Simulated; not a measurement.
# PtWS3: the cost of one run

Program: an electronic-structure code. Level of theory: DFT PBE, scalar-relativistic, plane waves, PAW. These are calculated values, not measurements.

## Step 1: The structure to begin with

Symmetry: R-3m, No. 166, trigonal system. The conventional cell has a = 6.373 Å, b = 6.373 Å, c = 7.888 Å, α = 90.00°, β = 90.00°, γ = 120.00°. Around Pt (site symmetry -3m) lie 12 S at 3.19 to 3.21 Å. Around W (site symmetry -3m) lie 6 S at 2.26 Å. Around S (site symmetry 2/m) lie 2 W at 2.26 Å and 4 Pt at 3.19 to 3.21 Å.

As a file:

```cif
data_structure
_symmetry_space_group_name_H-M 'R-3m:H'
_symmetry_Int_Tables_number 166
_cell_length_a 6.3733
_cell_length_b 6.3733
_cell_length_c 7.8875
_cell_angle_alpha 90.000
_cell_angle_beta 90.000
_cell_angle_gamma 120.000
_cell_volume 277.46
loop_
_atom_site_label
_atom_site_type_symbol
_atom_site_symmetry_multiplicity
_atom_site_Wyckoff_symbol
_atom_site_fract_x
_atom_site_fract_y
_atom_site_fract_z
_atom_site_occupancy
Pt1 Pt 3 a 0.00000 0.00000 0.00000 1
W1 W 3 b 0.33333 0.66667 0.16667 1
S1 S 9 e 0.00000 0.50000 0.00000 1
```

Recipe of the guess: species swapped into a database cell of FeBiO3 (R-3m, No. 166), with W on the Fe sites, Pt on the Bi sites and S on the O sites. The dimensions are guesses.

## Step 2: Probe: one point on a coarse mesh

Input file input.yaml:

```yaml
crystal:
  lattice:
    - [3.1866352, 1.83980469, 2.62917301]
    - [-3.1866352, 1.83980469, 2.62917301]
    - [0.0, -3.67960939, 2.62917301]
  atoms:
    - { symbol: Pt, position: [0.0, 0.0, 0.0] }
    - { symbol: W, position: [0.5, 0.5, 0.5] }
    - { symbol: S, position: [0.0, 0.5, 0.5] }
    - { symbol: S, position: [0.5, 0.0, 0.5] }
    - { symbol: S, position: [0.5, 0.5, 0.0] }
basis:
  ecutwfc: 420
kpoints:
  mp_grid: { grid: [6, 6, 6] }
hamiltonian:
  xc: pbe
scf:
  occupations: { method: gaussian, width: 0.1 }
  lower_state_search: "off"
output:
  forces: true
  stress: true
  eigenvalues: true
```

Launch:

```sh
> dft run input.yaml --threads 1 --pin off --max-ram 2560MiB --backend cpu --events-out ev --progress --plain --runs-dir out
```

Q: Estimate wall time and peak memory on 1 thread of Intel Xeon at 2.50GHz (Skylake/Cascade Lake), shared host.

About 8.1 s, with a peak of 0.41 GiB.
